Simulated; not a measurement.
**Cu7BN slab: levels of theory**

The task, for Cu7BN slab: compare levels of theory; the runs are relaxing the atoms and single point.

Method: DFT PBE+D3(BJ), scalar-relativistic, plane waves, PAW, and further levels as typed in the inputs.

**1. The starting structure**

The structure is trigonal, space group P3m1 (No. 156). Conventional cell: a = 2.556 Å, b = 2.556 Å, c = 29.623 Å, α = 90.00°, β = 90.00°, γ = 120.00°. Around Cu (site symmetry 3m) lie 9 Cu at 2.56 Å. Around Cu (site symmetry 3m) lie 12 Cu at 2.56 Å. Around B (site symmetry 3m) lie 3 N at 1.48 Å. Only part of the 9 independent sites is listed.

Structure file:

```xyz
9
Lattice="2.5562 0.0000 0.0000 -1.2781 2.2137 0.0000 0.0000 0.0000 29.6227" Properties=species:S:1:pos:R:3 pbc="T T T"
Cu    0.0000    0.0000    7.0000
Cu    1.2781    0.7379    9.0871
Cu    0.0000    1.4758   11.1742
Cu    0.0000    0.0000   13.2614
Cu    1.2781    0.7379   15.3485
Cu    0.0000    1.4758   17.4356
Cu    0.0000    0.0000   19.5227
B     0.0000    0.0000   22.6227
N     0.0000    1.4758   22.6227
```

**2. Relaxing the atoms: Cu7BN slab, no spin**

The input, input.yaml:

```yaml
crystal:
  lattice:
    - [2.556191014, 0.0, 0.0]
    - [-1.278095507, 2.213726355, 0.0]
    - [0.0, 0.0, 29.6227273387]
  atoms:
    - { symbol: Cu, position: [0.0, 0.0, 0.2363050478] }
    - { symbol: Cu, position: [0.6666666667, 0.3333333333, 0.3067618022] }
    - { symbol: Cu, position: [0.3333333333, 0.6666666667, 0.3772185565] }
    - { symbol: Cu, position: [0.0, 0.0, 0.4476753108] }
    - { symbol: Cu, position: [0.6666666667, 0.3333333333, 0.5181320652] }
    - { symbol: Cu, position: [0.3333333333, 0.6666666667, 0.5885888195] }
    - { symbol: Cu, position: [0.0, 0.0, 0.6590455739] }
    - { symbol: B, position: [0.0, 0.0, 0.7636949522] }
    - { symbol: "N", position: [0.3333333333, 0.6666666667, 0.7636949522] }
scf:
  occupations: { method: gaussian, width: 0.05 }
output:
  forces: true
  stress: false
  write_density: true
  write_potential: true
  elf: true
  volumetric_format: npy
kpoints:
  mp_grid: { grid: [24, 24, 1] }
efield:
  axis: 3
  dipole_correction: true
hamiltonian:
  xc: pbe
  dispersion: d3bj
relax:
  f_tol: 0.03
  max_steps: 120
```

Started as:

```console
dft run input.yaml --threads 8 --pin off --max-ram 23552MiB --backend cpu --events-out ev --progress --plain --runs-dir out
```

Output:

```text
Warning: RAYON_NUM_THREADS=8 ignored (pool sized by the plan → 8); use --threads N
Engine: dft, x86_64-unknown-linux-gnu
Pseudopotentials: kind: paw
Pseudopotential: Cu, paw, valence charge 19, recommended cutoff 420 eV (normal), Cu.paw
Pseudopotential: B, paw, valence charge 3, recommended cutoff 420 eV (normal), B.paw
Pseudopotential: N, paw, valence charge 5, recommended cutoff 420 eV (normal), N.paw
Functional definition: PBE
  parameter kappa = 0.804
  parameter beta = 0.06672455060314922
  exchange = pbe_x(kappa = kappa, mu = beta*pi^2/3)
  correlation = pbe_c(beta = beta)
Crystal: 9 atoms, lattice volume = 167.626 Å³
Basis set: ecut = 420 eV, 3345 PW (Γ), exchange–correlation on 36×36×400 points (8 copies of the dense FFT grid, shifted against one another)
Bands: 85, of which v1, the nominal top of the filled ones, is band 71 counted from 1 (70 counted from 0)
Symmetry: 6 space group operations
Space group: P3m1 (ITA 156), of the structure as read, at distance tolerance 5.5e-5 Å
k-points: 61 of 576 (time reversal used)
Non-local potential: Cu, projectors of the file, l = 0: 3, l = 1: 2, l = 2: 3, l = 3: 1
Non-local potential: B, projectors of the file, l = 0: 2, l = 1: 2, l = 2: 1
Non-local potential: N, projectors of the file, l = 0: 2, l = 1: 2, l = 2: 1
PAW form: soft (Blöchl's): semilocal exchange-correlation on the pseudo side does not see the compensation charge
PAW one-centre angular grid: Cu, 590 points (default); XC on 64 Gauss nodes
PAW one-centre angular grid: B, 110 points (default); XC on 64 Gauss nodes
PAW one-centre angular grid: N, 110 points (default); XC on 64 Gauss nodes
Initial density: superposition of atomic densities (neutral atoms: chi_scale 0, normalization atom), corrected by the library's trained network
Initial wavefunctions: pseudopotential atomic-orbital guess
Functional: x = pbe(κ = 0.804, μ = 0.2195149727645171), c = pbe(β = 0.06672455060314922)
SCF iter   1: F=—  HF=-46921.478590 eV  |F-HF|=—  |Δ(HF+E_count)|=         —  Δρ=7.34e-3  dr2=2.38e0  ethr=1.77e-3  p=0.006 e·Å  D=6.77e-3 V/Å  ΔV_dip=-0.20 eV  dr2_dipole=2.09e0  V_vac-E_F(+/−)=4.24/4.42 eV  ⟨swp⟩=6.6  Hψ=20338  notcnv=0  defer=209
efield: sawtooth ramp at fractional position 0.9500 (placed from the atoms, in the widest stretch of the axis that holds none; the zero of the levels goes with the place), width 0.1000; the density the first Hamiltonian is built on has a dipole p = 0.006 e·Å; the dipole correction subtracts the counter field D = 6.77e-3 V/Å, which shifts the + side's vacuum level by -0.20 eV against the − side's; the planar-averaged density in the ramp window peaks in size at 1.8e-4 e/Å³
preconditioner: auto → LDOS  [metal: Δε(μ)=0.029 eV  Ē_g=9.300 eV  σ=0.050 eV  W_gap=0.30  n_scr=24 (ndim 8)  ℏωp=26.4 eV  f_vac=0.384  D(μ)=2.67/eV (n_scr^D=16)  β→1.0]
SCF iter   2: F=—  HF=-46921.440963 eV  |F-HF|=—  |Δ(HF+E_count)|=   3.76e-2  Δρ=3.92e-3  dr2=8.09e-2  ethr=1.69e-3  p=0.016 e·Å  D=1.71e-2 V/Å  ΔV_dip=-0.51 eV  dr2_dipole=7.94e-2  V_vac-E_F(+/−)=4.13/4.64 eV  ⟨swp⟩=2.0  Hψ=6141  notcnv=0  defer=295
SCF iter   3: F=—  HF=-46921.443827 eV  |F-HF|=—  |Δ(HF+E_count)|=   2.86e-3  Δρ=6.29e-3  dr2=8.56e-2  ethr=5.74e-5  p=0.027 e·Å  D=2.89e-2 V/Å  ΔV_dip=-0.86 eV  dr2_dipole=3.87e-2  V_vac-E_F(+/−)=3.83/4.69 eV  ⟨swp⟩=2.0  Hψ=7645  notcnv=0  defer=495
SCF iter   4: F=—  HF=-46921.436857 eV  |F-HF|=—  |Δ(HF+E_count)|=   6.97e-3  Δρ=1.78e-3  dr2=3.44e-3  ethr=5.74e-5  p=0.029 e·Å  D=3.08e-2 V/Å  ΔV_dip=-0.91 eV  dr2_dipole=1.77e-5  V_vac-E_F(+/−)=3.81/4.72 eV  ⟨swp⟩=2.0  Hψ=8032  notcnv=0  defer=459
SCF iter   5: F=—  HF=-46921.436423 eV  |F-HF|=—  |Δ(HF+E_count)|=   4.34e-4  Δρ=3.06e-4  dr2=1.86e-4  ethr=2.44e-6  p=0.029 e·Å  D=3.13e-2 V/Å  ΔV_dip=-0.93 eV  dr2_dipole=1.46e-4  V_vac-E_F(+/−)=3.81/4.74 eV  ⟨swp⟩=2.0  Hψ=7370  notcnv=0  defer=460
SCF iter   6: F=—  HF=-46921.436491 eV  |F-HF|=—  |Δ(HF+E_count)|=   6.73e-5  Δρ=2.79e-4  dr2=1.04e-4  ethr=1.32e-7  p=0.030 e·Å  D=3.26e-2 V/Å  ΔV_dip=-0.97 eV  dr2_dipole=1.61e-9  V_vac-E_F(+/−)=3.79/4.75 eV  ⟨swp⟩=2.8  Hψ=9338  notcnv=0  defer=460
SCF iter   7: F=-46921.436469 eV  HF=-46921.436478 eV  |F-HF|=8.68e-6  |Δ(HF+E_count)|=   1.27e-5  Δρ=6.75e-5  dr2=1.23e-5  ethr=1.60e-8  p=0.031 e·Å  D=3.30e-2 V/Å  ΔV_dip=-0.98 eV  dr2_dipole=8.39e-6  V_vac-E_F(+/−)=3.78/4.76 eV  ⟨swp⟩=10.7  Hψ=46998  notcnv=0
WARN: efield: at this solve's end the planar-averaged density reaches 2.28e-5 e/Å³ inside the ramp window [0.9162, 0.0838] (bound 1e-5 e/Å³), and -1.17e-5 e/Å³ on another of its planes; by the running means of the window's planes the mean density over a ramp is at most 1.32e-5 e/Å³, which is held to the bound (the quickstart, § The vacuum guard, A window that rings); the window's nearer edge stands 4.52 Å from this solve's nearest atom along the axis. Its work functions, free energy, forces, stress, dipole, levels and responses can be off, and this figure does not tell by how much. A short vacuum, a low `basis.ecutwfc` or `basis.ecutrho_ratio` and negative occupations (`scf.occupations.method`) can put density there. See the manual's quickstart, § The vacuum guard
SCF 1 converged in 7 iterations: F = -46921.436469 eV  dr2 = 1.23e-5
  Residual-converged pass: ⟨swp⟩=1.0  Hψ=5429  notcnv=0  max |occ|·‖R‖ = 7.1e-9 eV (tolerance 1.0e-8 eV)  dr2=1.23e-5  dr2_onsite=8.74e-7  max |Δocc| = 7.6e-11
relax step   1: F+E_penalty+E_count = -46921.43646938 eV  Δ(F+E_penalty+E_count) = +0.000e0 eV  max|allowed force component| = 2.643e-1 eV/Å  Δτ_max = 0.0000 Å  (7 SCF iters, dr2 threshold 2.25e-5 eV, accepted)
[... 16 lines left out ...]
relax step   2: F+E_penalty+E_count = -46921.45971203 eV  Δ(F+E_penalty+E_count) = -2.324e-2 eV  max|allowed force component| = 2.824e-1 eV/Å  Δτ_max = 0.1836 Å  (9 SCF iters, dr2 threshold 4.37e-6 eV, accepted)
[... 12 lines left out ...]
relax step   3: F+E_penalty+E_count = -46921.47237485 eV  Δ(F+E_penalty+E_count) = -1.266e-2 eV  max|allowed force component| = 7.913e-2 eV/Å  Δτ_max = 0.1002 Å  (8 SCF iters, dr2 threshold 4.98e-6 eV, accepted)
[... 13 lines left out ...]
relax step   4: F+E_penalty+E_count = -46921.47564597 eV  Δ(F+E_penalty+E_count) = -3.271e-3 eV  max|allowed force component| = 3.148e-2 eV/Å  Δτ_max = 0.0683 Å  (10 SCF iters, accepted)
[... 12 lines left out ...]
relax step   5: F+E_penalty+E_count = -46921.47593157 eV  Δ(F+E_penalty+E_count) = -2.856e-4 eV  max|allowed force component| = 2.839e-3 eV/Å  Δτ_max = 0.0389 Å  (9 SCF iters, accepted)
NSCF: frozen V_eff on 61 k-points
the band table was solved once a step of the walk had ended and its energy, with any forces and stress, was formed, with the checks that follow a solve (26861 applications of the Hamiltonian). They found nothing against the state; the energy, forces and stress were not computed again (output.eigenvalues in the input reference)
WARN: The output density's exchange-correlation potential varies sharply where the density is thin. Do not read a vacuum level from v_tot or v_xc, or from such a field of the output density. On a cell that repeats whose density bears no net charge and no dipole along the vacuum's axis use v_es (v_loc + v_h of the components); under efield.dipole_correction with no amplitude use v_es + v_field, which holds any external_charges[].barrier, or the levels of the report's work_function block, which leave it out; under a non-zero efield.amplitude the vacuum is tilted and has no level; on a cell that repeats and bears such a dipole with no correction it is tilted too, and efield.dipole_correction with no amplitude gives each side of its ramp a level where efield: is served; in a cell that repeats whose density bears a net charge (total_charge, or a fill off its count) it is curved and has none; of a slab under crystal.periodic whose density bears no net charge use v_es, which has a level on each side, short of where the two are joined; of another it falls or rises all the way out and has none; of a slab beside external_charges read slab_vacuum_level instead, which it has where they leave it neutral. The grid or the basis barely resolves most such structure, and the values can differ between equally converged runs; as a rule a tighter scf.convergence.dr2_threshold does not remove it. Where the density itself ripples (under the LDA too) a higher basis.ecutwfc lessens it. The files hold the spikes' plane waves up to the density's cutoff. Files: v_tot_of_output_density and the like, and their columns of v_z.tsv (output.write_potential); v_xc_of_output_density and the like, and their columns of v_comp_z.tsv (output.write_potential_components). Measured: with its Gaussian average of σ = 0.25 Å subtracted twice, the exchange-correlation potential is over 0.1 eV at 13 of the grid points where the equally averaged density (valence and model cores) is under 1e-3 e/Å³, and 0.316 eV at the most among them, at an averaged density of 2.0e-7 e/Å³. The input density's (outcome.potential() and, of a run that writes arrays, v_tot and v_xc) is over 0.1 eV, so measured, at 47 points of its own thin density, 0.166 eV at the most. See output.write_potential in the manual, Limitations
SCF converged after 9 iterations
Free energy (F): -46921.475932 eV
Harris-Foulkes:  -46921.475932 eV  (|F-HF|=2.58e-9)
Internal energy: -46921.473556 eV  (E = F + TS)
E sigma→0 (E₀):  -46921.474744 eV
Entropy (-TS):   -0.002376 eV (-0.264 meV/atom)
Fermi energy:    7.327185 eV
Dipole field:    D = 0.026378 V/Å  (p = 0.024436 e·Å, saw-weighted, corrected)
Work function:   Φ+ = 3.9478 eV   Φ− = 4.7291 eV
Levels:          The Fermi level and band energies are counted from a zero that moves with the ramp; work functions are not
--- Per-component energies (eV) ---
  E_band       = -3787.607032
  E_kinetic    = 2280.709211
  E_local      = -384023.256984  (includes V_loc(G=0)·N_el)
  E_nonlocal   = 2788.846326
  E_hartree    = 189636.724360
  E_xc         = -717.522041
  E_vxc        = -921.246481  (∫ρ·V_xc dr)
  E_paw        = -11849.044304  (= ΣΔE_a)
  E_vpaw       = -3189.809319  (= ΣTr[D̂ρ^β])
  E_aug_tail   = 0.002015  (compensation charges beyond the density's cutoff)
  E_efield     = 0.000322  (sawtooth field / dipole correction)
  E_vefield    = 3.767174  (∫n·V_field dr)
  E_ewald      = 154965.938028
  E_disp       = -3.870489  (pairwise vdW)
  E_smearing   = -0.002376  (= −TS)
  E_closure    = -0.000000  (closes the sum)
  Σ components = -46921.475932   (vs F -46921.475932, Δ=0.00e0)
--- Forces (eV/Å), atoms counted from 1 ---
  atom   1  Cu     0.00000000     0.00000000    -0.00283447
  atom   2  Cu    -0.00000000    -0.00000000     0.00207364
  atom   3  Cu    -0.00000000    -0.00000000     0.00075776
  atom   4  Cu    -0.00000000    -0.00000000     0.00034437
  atom   5  Cu     0.00000000     0.00000000     0.00029140
  atom   6  Cu     0.00000000     0.00000000    -0.00002131
  atom   7  Cu    -0.00000000    -0.00000000    -0.00269110
  atom   8  B     -0.00000000    -0.00000000     0.00061474
  atom   9  N      0.00000000     0.00000000     0.00150272
  max |Σ_I F_I| component: 3.77e-5 eV/Å
--- Band table (eV; the first three rows and the last of 61) ---
  k-point 0: bands = ["-105.3732", "-105.3594", "-105.3553", "-105.3345", "-105.3245", "-105.0878", "-105.0316", "-62.7962", "-62.7651", "-62.7312", "-62.6986", "-62.6986", "-62.6984", "-62.6826", "-62.6815", "-62.6815", "-62.6769", "-62.6769", "-62.6551", "-62.6551", "-62.6456", "-62.6456", "-62.4405", "-62.4405", "-62.4212", "-62.3898", "-62.3898", "-62.3541", "-12.0205", "-2.1564", "-1.6395", "-0.8475", "-0.0043", "0.3968", "1.2728", "1.9188", "2.0903", "3.8823", "3.8823", "4.0646", "4.0822", "4.1667", "4.1667", "4.1886", "4.1886", "4.2483", "4.2601", "4.2601", "4.2986", "4.3060", "4.3060", "4.3416", "4.3416", "4.4753", "4.5365", "4.5365", "4.5819", "4.5819", "5.0350", "5.0350", "5.0569", "5.0569", "5.1337", "5.1337", "5.1662", "5.2735", "5.2735", "5.4642", "5.4642", "5.6388", "5.6388", "5.6976", "5.6976", "6.6173", "7.0076", "10.6257", "11.6094", "12.1289", "12.9332", "13.5538", "15.0236", "15.2956", "16.3999", "16.3999", "16.8829"]
[... 3 lines left out ...]
--- Relaxed structure (5 steps of the walk, 5 accepted, 0 SCFs on fresh bases) ---
  F+E_penalty+E_count = -46921.47593157 eV   max|allowed force component| = 2.839e-3 eV/Å
  atoms:
    - { symbol: Cu, position: [-9.64481243520559e-18, -1.918903992935941e-17, 0.24159259701950525] }
    - { symbol: Cu, position: [0.6666666666666666, 0.3333333333333333, 0.31050943552784166] }
    - { symbol: Cu, position: [0.3333333333333333, 0.6666666666666666, 0.379171469023137] }
    - { symbol: Cu, position: [-1.604619774895826e-17, -1.918903992935947e-17, 0.4479874141923232] }
    - { symbol: Cu, position: [0.6666666666666666, 0.3333333333333333, 0.5168053475290405] }
    - { symbol: Cu, position: [0.3333333333333333, 0.6666666666666666, 0.5854368248176098] }
    - { symbol: Cu, position: [-2.2732233706873282e-17, -1.9189039929359414e-17, 0.65416098812635] }
    - { symbol: B, position: [-1.7908181486042527e-17, -1.9189039929359697e-17, 0.7625598377229266] }
    - { symbol: N, position: [0.3333333333333333, 0.6666666666666666, 0.7628931663412665] }
```

Wall time 89 s (8 threads of Intel Xeon Platinum 8259CL at 2.50GHz (Skylake/Cascade Lake), shared host); peak memory 1.5 GiB.

The steps of the relaxation:

| step | E - E(step 1) (eV/cell) | largest force component (eV/Å) |
| --- | --- | --- |
| 1 | 0.0000 | 0.2643 |
| 2 | -0.0232 | 0.2824 |
| 3 | -0.0359 | 0.0791 |
| 4 | -0.0392 | 0.0315 |
| 5 | -0.0395 | 0.0028 |

Step 1 is the start.

A dipole layer in the vacuum cancels the field that periodic copies would set up if the slab's two faces differ.

Density in a lattice plane of the grid's cell (edges 2.56 and 29.62 Å, at 1.000 of the third edge), which holds Cu and B.

Ten even steps from '0' (0.00 e/Å³) to '9' (66.82 e/Å³):
```
000000
000000
000000
000000
000000
000000
810001
000000
000000
000000
920002
000000
000000
000000
510001
000000
000000
000000
000000
000000
```
Columns run along the first of these edges and rows up along the second, over one cell in 6 and 20 even steps from the bottom left corner. Atoms in the plane (fractional): Cu at (1.00, 0.24), Cu at (1.00, 0.45), Cu at (1.00, 0.65), B at (1.00, 0.76).

ELF in the same plane.

Ten even steps from ' ' (0.00) to '@' (0.92):
```
            
            
            
::::------::
  ==######==
............
@@==..::..==
--::......::
::::::::::::
--::......::
@@++..::..++
--::......::
::::::::::::
--::......::
%%==..::..==
......::....
            
            
            
            
```
Columns run along the first of these edges and rows up along the second, over one cell in 6 and 20 even steps from the bottom left corner. Atoms in the plane (fractional): Cu at (1.00, 0.24), Cu at (1.00, 0.45), Cu at (1.00, 0.65), B at (1.00, 0.76).

Both are smooth fields of the valence electrons: close to the nuclei they are not physical.

Outside the cores ELF peaks at 0.93 on the B–N line, 0.7 Å from B.

**3. Single point: LDA**

It takes the final geometry of step 2.

The input, input.yaml:

```yaml
crystal:
  lattice:
    - [2.556191014, 0.0, 0.0]
    - [-1.278095507, 2.213726355, 0.0]
    - [0.0, 0.0, 29.6227273387]
  atoms:
    - { symbol: Cu, position: [0.0, 0.0, 0.241592597] }
    - { symbol: Cu, position: [0.6666666667, 0.3333333333, 0.3105094355] }
    - { symbol: Cu, position: [0.3333333333, 0.6666666667, 0.379171469] }
    - { symbol: Cu, position: [0.0, 0.0, 0.4479874142] }
    - { symbol: Cu, position: [0.6666666667, 0.3333333333, 0.5168053475] }
    - { symbol: Cu, position: [0.3333333333, 0.6666666667, 0.5854368248] }
    - { symbol: Cu, position: [0.0, 0.0, 0.6541609881] }
    - { symbol: B, position: [0.0, 0.0, 0.7625598377] }
    - { symbol: "N", position: [0.3333333333, 0.6666666667, 0.7628931663] }
scf:
  occupations: { method: gaussian, width: 0.05 }
output: {}
kpoints:
  mp_grid: { grid: [24, 24, 1] }
efield:
  axis: 3
  dipole_correction: true
hamiltonian:
  xc: lda
```

Started as:

```console
dft run input.yaml --threads 8 --pin off --max-ram 23552MiB --backend cpu --events-out ev --progress --plain --runs-dir out
```

Output, shortened:

```text
Warning: RAYON_NUM_THREADS=8 ignored (pool sized by the plan → 8); use --threads N
[...]
[... 4 set-up lines as earlier in the session ...]
Functional definition: SPW92
[...]
Crystal: 9 atoms, lattice volume = 167.626 Å³
Basis set: ecut = 420 eV, 3345 PW (Γ)
Bands: 80, of which v1, the nominal top of the filled ones, is band 71 counted from 1 (70 counted from 0)
[... 2 set-up lines as earlier in the session ...]
k-points: 61 of 576 (time reversal used)
[...]
SCF iter   1: F=—  HF=-46414.961688 eV  |F-HF|=—  |Δ(HF+E_count)|=         —  Δρ=1.78e-2  dr2=1.88e0  ethr=1.77e-3  p=0.004 e·Å  D=4.32e-3 V/Å  ΔV_dip=-0.13 eV  dr2_dipole=1.41e0  V_vac-E_F(+/−)=4.65/4.75 eV  ⟨swp⟩=6.5  Hψ=18894  notcnv=0  defer=15
[...]
SCF iter  11: F=-46414.874239 eV  HF=-46414.874239 eV  |F-HF|=6.61e-8  |Δ(HF+E_count)|=   3.86e-7  Δρ=4.94e-6  dr2=4.43e-8  ethr=7.09e-11  p=0.023 e·Å  D=2.51e-2 V/Å  ΔV_dip=-0.74 eV  dr2_dipole=1.16e-11  V_vac-E_F(+/−)=4.34/5.09 eV  ⟨swp⟩=2.6  Hψ=15158  notcnv=0
[...]
SCF converged after 11 iterations
Free energy (F): -46414.874239 eV
[...]
E sigma→0 (E₀):  -46414.872972 eV
Entropy (-TS):   -0.002533 eV (-0.281 meV/atom)
Fermi energy:    6.916993 eV
Dipole field:    D = 0.025110 V/Å  (p = 0.023261 e·Å, saw-weighted, corrected)
Work function:   Φ+ = 4.3457 eV   Φ− = 5.0895 eV
Levels:          The Fermi level and band energies are counted from a zero that moves with the ramp; work functions are not
[...]
```

Run time: 15 s. Hardware: 8 threads of Intel Xeon Platinum 8259CL at 2.50GHz (Skylake/Cascade Lake), shared host; peak memory 1.2 GiB.

**4. Single point: r2SCAN**

It takes the final geometry of step 2.

input.yaml, as its differences from that of step 3:

```diff
@@ -24,2 +24,2 @@
 hamiltonian:
-  xc: lda
+  xc: r2scan
```

Started as:

```console
dft run input.yaml --threads 8 --pin off --max-ram 23552MiB --backend cpu --events-out ev --progress --plain --runs-dir out
```

Output, shortened:

```text
Warning: RAYON_NUM_THREADS=8 ignored (pool sized by the plan → 8); use --threads N
[...]
[... 1 set-up line as earlier in the session ...]
Pseudopotential: Cu, paw, valence charge 19, recommended cutoff 500 eV (meta_gga), Cu.paw
Pseudopotential: B, paw, valence charge 3, recommended cutoff 500 eV (meta_gga), B.paw
Pseudopotential: N, paw, valence charge 5, recommended cutoff 500 eV (meta_gga), N.paw
Functional definition: r2SCAN
[...]
Crystal: 9 atoms, lattice volume = 167.626 Å³
Basis set: ecut = 500 eV, 4297 PW (Γ), exchange–correlation on 80×80×900 points (64 copies of the dense FFT grid, shifted against one another)
Bands: 80, of which v1, the nominal top of the filled ones, is band 71 counted from 1 (70 counted from 0)
[... 2 set-up lines as earlier in the session ...]
k-points: 61 of 576 (time reversal used)
[...]
SCF iter   1: F=—  HF=-46961.711746 eV  |F-HF|=—  |Δ(HF+E_count)|=         —  Δρ=3.00e-2  dr2=2.45e0  dr2_τ=2.93e-1  ethr=1.77e-3  p=0.004 e·Å  D=4.33e-3 V/Å  ΔV_dip=-0.13 eV  dr2_dipole=1.29e0  V_vac-E_F(+/−)=4.62/4.73 eV  ⟨swp⟩=6.5  Hψ=19184  notcnv=0  defer=18
[...]
SCF iter  11: F=-46961.600463 eV  HF=-46961.600463 eV  |F-HF|=4.46e-9  |Δ(HF+E_count)|=   1.41e-7  Δρ=5.94e-6  dr2=4.64e-8  dr2_τ=7.68e-10  ethr=7.09e-11  p=0.027 e·Å  D=2.86e-2 V/Å  ΔV_dip=-0.85 eV  dr2_dipole=2.78e-10  V_vac-E_F(+/−)=3.91/4.76 eV  ⟨swp⟩=2.1  Hψ=15811  notcnv=0
[...]
SCF converged after 11 iterations
Free energy (F): -46961.600463 eV
[...]
E sigma→0 (E₀):  -46961.599428 eV
Entropy (-TS):   -0.002070 eV (-0.230 meV/atom)
Fermi energy:    7.232307 eV
Dipole field:    D = 0.028611 V/Å  (p = 0.026504 e·Å, saw-weighted, corrected)
Work function:   Φ+ = 3.9109 eV   Φ− = 4.7584 eV
Levels:          The Fermi level and band energies are counted from a zero that moves with the ramp; work functions are not
[...]
```

It took 26 s on 8 threads of Intel Xeon Platinum 8259CL at 2.50GHz (Skylake/Cascade Lake), shared host; peak memory 1.7 GiB.

**5. The runs side by side**

```
step       level  energy (eV)  gap on the mesh (eV)  time
   2  PBE+D3(BJ)   -46921.475                  0.00  89 s
   3         LDA   -46414.873                   n/a  15 s
   4      r2SCAN   -46961.599                   n/a  26 s
```

Totals of different systems or levels have different zeros; only balanced differences at one level mean anything.

Spin polarisation is off in the runs that give these values; a magnetic solution could lie lower.
